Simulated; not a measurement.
**MnCo: substituted relatives**

Program: an electronic-structure code. Level of theory: DFT PBEsol, scalar-relativistic, plane waves, PAW. These are calculated values, not measurements.

### 1 The starting structure

It takes space group Pm-3m (No. 221, cubic). Conventional cell: a = 2.810 Å, b = 2.810 Å, c = 2.810 Å, α = 90.00°, β = 90.00°, γ = 90.00°. Mn (site symmetry m-3m) has 8 Co at 2.43 Å as nearest neighbours. Around Co (site symmetry m-3m) lie 8 Mn at 2.43 Å.

Coordinates:

```cif
data_structure
_symmetry_space_group_name_H-M 'Pm-3m'
_symmetry_Int_Tables_number 221
_cell_length_a 2.8098
_cell_length_b 2.8098
_cell_length_c 2.8098
_cell_angle_alpha 90.000
_cell_angle_beta 90.000
_cell_angle_gamma 90.000
_cell_volume 22.18
loop_
_atom_site_label
_atom_site_type_symbol
_atom_site_symmetry_multiplicity
_atom_site_Wyckoff_symbol
_atom_site_fract_x
_atom_site_fract_y
_atom_site_fract_z
_atom_site_occupancy
Mn1 Mn 1 a 0.00000 0.00000 0.00000 1
Co1 Co 1 b 0.50000 0.50000 0.50000 1
```

It goes back to a database entry, which need not be the stable form.

This cell was relaxed beforehand with the same method: volume 11.09 Å³/atom, gap on the mesh none (metal), site moments up to 2.7 μB.

### 2 Co → Rh: the starting cell

MnRh starts from the relaxed positions of MnCo, with all lengths scaled by 1.040 from the atoms' radii. Atoms that may carry a moment start with parallel spins.

### 3 A first look on a coarse mesh (MnRh)

The input, input.yaml:

```yaml
crystal:
  lattice:
    - [2.9234540076, 0.0, 0.0]
    - [0.0, 2.9234540076, 0.0]
    - [0.0, 0.0, 2.9234540076]
  atoms:
    - { symbol: Mn, position: [0.0, 0.0, 0.0], spin: 4.0 }
    - { symbol: Rh, position: [0.5, 0.5, 0.5] }
basis:
  ecutwfc: 420
kpoints:
  mp_grid: { grid: [6, 6, 6] }
hamiltonian:
  xc: pbesol
scf:
  occupations: { method: gaussian, width: 0.1 }
  lower_state_search: "off"
output:
  forces: true
  stress: true
  eigenvalues: true
  populations: true
magnetization:
  spin_polarized: true
```

Launch:

```bash
> dft run input.yaml --threads 1 --pin off --max-ram 1331MiB --backend cpu --events-out ev --progress --plain --runs-dir out
```

**Question.** How long does this run take on 1 thread of an x86-64 CPU, shared host, and how much memory does it need?

About 3 s, with a peak of 0.32 GiB.
